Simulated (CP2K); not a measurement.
# GeH2ClF (SMILES [F][GeH2][Cl]) at BLYP-D3(BJ)/DZVP-MOLOPT-SR-GTH (core potential)

What is the vertical ionisation energy of GeH2ClF at BLYP-D3(BJ)/DZVP-MOLOPT-SR-GTH (core potential)? 

Program for the calculation: CP2K 2026.2.

1 further run of the same task is left out (set aside as unsound or not needed).

**1. The structure to begin with**

GeH2ClF: 5 atoms, total charge 0, spin state singlet. As SMILES, `[F][GeH2][Cl]`. The shape is that of a PBE0-D4/def2-TZVP optimisation.

Bond lengths: F1–Ge2 1.730 Å, Ge2–Cl3 2.133 Å, Ge2–H4 1.528 Å, Ge2–H5 1.528 Å. Angles: F1–Ge2–Cl3 106.4°, F1–Ge2–H4 107.1°, F1–Ge2–H5 107.1°, Cl3–Ge2–H4 109.1°, Cl3–Ge2–H5 109.1°, H4–Ge2–H5 117.4°.

**2. A single-point energy at BLYP-D3(BJ)/DZVP-MOLOPT-SR-GTH (core potential)**

File qs.inp:

```
&GLOBAL
  PROJECT_NAME qs
  RUN_TYPE ENERGY
  PRINT_LEVEL MEDIUM
&END

&FORCE_EVAL
  METHOD QS
  &DFT
    BASIS_SET_FILE_NAME BASIS_MOLOPT
    POTENTIAL_FILE_NAME GTH_POTENTIALS
    # Quickstep
    &QS
      METHOD GPW
      EPS_DEFAULT 1.0E-10
    &END
    # real-space grids
    &MGRID
      CUTOFF 400
      REL_CUTOFF 50
      NGRIDS 4
    &END
    # cluster boundary conditions
    &POISSON
      PERIODIC NONE
      POISSON_SOLVER MULTIPOLE
    &END
    &SCF
      SCF_GUESS ATOMIC
      EPS_SCF 1.0E-06
      MAX_SCF 40
      &OT
        MINIMIZER DIIS
        PRECONDITIONER FULL_SINGLE_INVERSE
      &END
      &OUTER_SCF
        EPS_SCF 1.0E-06
        MAX_SCF 8
      &END
    &END
    # exchange and correlation
    &XC
      &XC_FUNCTIONAL BLYP
      &END
      &VDW_POTENTIAL
        POTENTIAL_TYPE PAIR_POTENTIAL
        &PAIR_POTENTIAL
          TYPE DFTD3(BJ)
          PARAMETER_FILE_NAME dftd3.dat
          REFERENCE_FUNCTIONAL BLYP
          R_CUTOFF 15
        &END
      &END
    &END
    &PRINT
      &MOMENTS
        PERIODIC F
        REFERENCE COM
        MAX_MOMENT 1
      &END
      &MO_CUBES
        NLUMO 3
        NHOMO -1
        WRITE_CUBE F
      &END
      &HIRSHFELD OFF
      &END
    &END
  &END
  &SUBSYS
    &CELL
      ABC 9.9 9.6 9.5
      PERIODIC NONE
    &END
    &COORD
      F      4.665800     4.357300     5.978000
      Ge     5.047700     4.776100     4.343900
      Cl     3.517500     6.110200     3.690500
      H      4.975400     3.489800     3.522000
      H      6.382500     5.519500     4.371100
    &END
    &KIND F
      BASIS_SET DZVP-MOLOPT-SR-GTH-q7
      POTENTIAL GTH-BLYP-q7
    &END
    &KIND Ge
      BASIS_SET DZVP-MOLOPT-SR-GTH-q4
      POTENTIAL GTH-BLYP-q4
    &END
    &KIND Cl
      BASIS_SET DZVP-MOLOPT-SR-GTH-q7
      POTENTIAL GTH-BLYP-q7
    &END
    &KIND H
      BASIS_SET DZVP-MOLOPT-SR-GTH-q1
      POTENTIAL GTH-BLYP-q1
    &END
  &END
&END
```

Command:

```
$ OMP_NUM_THREADS=1 cp2k.psmp qs.inp > qs.out
```

Standard output:

```text
CP2K| version string:                                       CP2K version 2026.2
[...]
 GLOBAL| Method name                                                        CP2K
[...]
 GLOBAL| Run type                                                         ENERGY
[...]
 DFT| Spin restricted Kohn-Sham (RKS) calculation                            RKS
 DFT| Multiplicity                                                             1
[...]
 DFT| Charge                                                                   0
[...]
 FUNCTIONAL| BECKE88:
 FUNCTIONAL| LYP:
[...]
 QS| Method:                                                                 GPW
[...]
 QS| Density cutoff [a.u.]:                                                200.0
[...]
 QS| Relative density cutoff [a.u.]:                                        25.0
[...]
                             - Atoms:                                          5
[...]
                             - Spherical basis functions:                     49
[...]
 Number of electrons:                                                         20
[...]
     1 OT DIIS     0.80E-01    1.2     0.19009807       -43.4805975350 -4.35E+01
[...]
    21 OT DIIS     0.80E-01    1.3     0.00000059       -44.3137131408 -3.77E-11
  *** SCF run converged in    21 steps ***
[...]
  Overlap energy of the core charge distribution:               0.00000164667305
  Self energy of the core charge distribution:               -109.53316477976726
  Core Hamiltonian energy:                                     28.95140329348963
  Hartree energy:                                              45.68707605428606
  Exchange-correlation energy:                                 -9.41210544431839
  Dispersion energy:                                           -0.00692391113805
  Total energy:                                               -44.31371314077496
[...]
                     Mulliken Population Analysis
 #  Atom  Element  Kind  Atomic population                           Net charge
       1     F        1          7.457236                             -0.457236
       2     Ge       2          3.373430                              0.626570
       3     Cl       3          7.290222                             -0.290222
       4     H        4          0.939509                              0.060491
       5     H        4          0.939603                              0.060397
 # Total charge                             20.000000                 -0.000000
[...]
  Dipole moment [Debye]
    X=  0.1886872E+01 Y= -0.6250566E+00 Z= -0.1639108E+01  Total=      2.5763651
[...]
 HOMO - LUMO gap [eV] :    6.609754
 ENERGY| Total FORCE_EVAL ( QS ) energy [hartree]            -44.313713140774965
[...]
```

Wall time 29 s (1 thread of Arm Neoverse N1, shared host); peak memory 0.75 GiB.

**3. The doublet cation at the same level**

File run.inp:

```
&GLOBAL
    PROJECT run
    RUN_TYPE ENERGY
    PRINT_LEVEL MEDIUM
&END GLOBAL
&FORCE_EVAL
    METHOD QS
    &DFT
        BASIS_SET_FILE_NAME BASIS_MOLOPT
        POTENTIAL_FILE_NAME GTH_POTENTIALS
        CHARGE 1
        MULTIPLICITY 2
        UNRESTRICTED_KOHN_SHAM T
        ! Quickstep
        &QS
            METHOD GPW
            EPS_DEFAULT 1.0E-10
        &END QS
        ! plane-wave cutoff in Ry
        &MGRID
            CUTOFF 400
            REL_CUTOFF 50
            NGRIDS 4
        &END MGRID
        &POISSON
            PERIODIC NONE
            POISSON_SOLVER MULTIPOLE
        &END POISSON
        ! self-consistent field
        &SCF
            SCF_GUESS ATOMIC
            EPS_SCF 1.0E-06
            MAX_SCF 30
            &OT
                MINIMIZER DIIS
                PRECONDITIONER FULL_ALL
            &END OT
            &OUTER_SCF
                EPS_SCF 1.0E-06
                MAX_SCF 5
            &END OUTER_SCF
        &END SCF
        ! functional
        &XC
            &XC_FUNCTIONAL BLYP
            &END XC_FUNCTIONAL
            &VDW_POTENTIAL
                POTENTIAL_TYPE PAIR_POTENTIAL
                &PAIR_POTENTIAL
                    TYPE DFTD3(BJ)
                    PARAMETER_FILE_NAME dftd3.dat
                    REFERENCE_FUNCTIONAL BLYP
                    R_CUTOFF 15
                &END PAIR_POTENTIAL
            &END VDW_POTENTIAL
        &END XC
        ! extra output
        &PRINT
            &MOMENTS
                PERIODIC F
                REFERENCE COM
                MAX_MOMENT 1
            &END MOMENTS
            &MO_CUBES
                NLUMO 3
                NHOMO -1
                WRITE_CUBE F
            &END MO_CUBES
            &HIRSHFELD OFF
            &END HIRSHFELD
        &END PRINT
    &END DFT
    &SUBSYS
        ! box in angstrom
        &CELL
            ABC 9.9 9.6 9.5
            PERIODIC NONE
        &END CELL
        &COORD
            F      4.665800     4.357300     5.978000
            Ge     5.047700     4.776100     4.343900
            Cl     3.517500     6.110200     3.690500
            H      4.975400     3.489800     3.522000
            H      6.382500     5.519500     4.371100
        &END COORD
        &KIND F
            BASIS_SET DZVP-MOLOPT-SR-GTH-q7
            POTENTIAL GTH-BLYP-q7
        &END KIND
        &KIND Ge
            BASIS_SET DZVP-MOLOPT-SR-GTH-q4
            POTENTIAL GTH-BLYP-q4
        &END KIND
        &KIND Cl
            BASIS_SET DZVP-MOLOPT-SR-GTH-q7
            POTENTIAL GTH-BLYP-q7
        &END KIND
        &KIND H
            BASIS_SET DZVP-MOLOPT-SR-GTH-q1
            POTENTIAL GTH-BLYP-q1
        &END KIND
    &END SUBSYS
&END FORCE_EVAL
```

Command:

```
$ OMP_NUM_THREADS=1 cp2k.psmp -i run.inp -o run.out
```

Standard output:

```text
CP2K| version string:                                       CP2K version 2026.2
[...]
 GLOBAL| Method name                                                        CP2K
[...]
 GLOBAL| Run type                                                         ENERGY
[...]
 DFT| Spin unrestricted (spin-polarized) Kohn-Sham calculation               UKS
 DFT| Multiplicity                                                             2
[...]
 DFT| Charge                                                                   1
[...]
 FUNCTIONAL| BECKE88:
 FUNCTIONAL| LYP:
[...]
 QS| Method:                                                                 GPW
[...]
 QS| Density cutoff [a.u.]:                                                200.0
[...]
 QS| Relative density cutoff [a.u.]:                                        25.0
[...]
                             - Atoms:                                          5
[...]
                             - Spherical basis functions:                     49
[...]
 Number of electrons:                                                         10
[...]
     1 OT DIIS     0.15E+00    2.4     0.09757662       -42.9549901706 -4.30E+01
[...]
    13 OT DIIS     0.15E+00    2.6     0.00000091       -43.9123266373 -7.55E-10
  *** SCF run converged in    13 steps ***
[...]
  Overlap energy of the core charge distribution:               0.00000164667305
  Self energy of the core charge distribution:               -109.53316477976726
  Core Hamiltonian energy:                                     28.53482106102273
  Hartree energy:                                              46.14801257792348
  Exchange-correlation energy:                                 -9.05507323200275
  Dispersion energy:                                           -0.00692391113805
  Total energy:                                               -43.91232663728879
[...]
                     Mulliken Population Analysis
 #  Atom  Element  Kind  Atomic population (alpha,beta) Net charge  Spin moment
       1     F        1         3.718405     3.587725    -0.306129     0.130680
       2     Ge       2         1.564673     1.555627     0.879699     0.009046
       3     Cl       3         3.690166     3.147894     0.161940     0.542271
       4     H        4         0.513415     0.354334     0.132250     0.159081
       5     H        4         0.513341     0.354419     0.132240     0.158922
 # Total charge and spin       10.000000     9.000000     1.000000     1.000000
[...]
  Dipole moment [Debye]
    X=  0.1430509E+01 Y=  0.1866449E+00 Z= -0.2826286E+01  Total=      3.1731823
[...]
 HOMO - LUMO gap [eV] :    0.510146
 ENERGY| Total FORCE_EVAL ( QS ) energy [hartree]            -43.912326637288785
[...]
```

Run time: 1.9 min. Hardware: 1 thread of Arm Neoverse N1, shared host; peak memory 0.96 GiB.

**4. Summary of results**

Level: BLYP-D3(BJ)/DZVP-MOLOPT-SR-GTH (core potential).

| quantity | value |
| --- | --- |
| singlet GeH2ClF: total energy | -44.31371 Eh |
| singlet GeH2ClF: dipole moment | 2.58 D |
| singlet GeH2ClF: HOMO energy | -7.43 eV |
| singlet GeH2ClF: LUMO energy | -0.82 eV |
| singlet GeH2ClF: HOMO–LUMO gap | 6.61 eV |
| singlet GeH2ClF: dispersion energy | -18.18 kJ/mol |
| doublet cation: total energy | -43.91233 Eh |
| doublet cation: HOMO energy (highest over α and β) | -14.79 eV |
| doublet cation: LUMO energy (lowest over α and β) | -14.28 eV |
| doublet cation: dispersion energy | -18.18 kJ/mol |
| doublet cation: ⟨S²⟩ | 0.754 |
| vertical ionisation energy (to the doublet cation) | 10.922 eV |

In words: Removing an electron at fixed nuclei costs 10.92 eV (1054 kJ/mol). The negative HOMO energy of the first species, 7.43 eV, lies 3.49 eV below that difference.
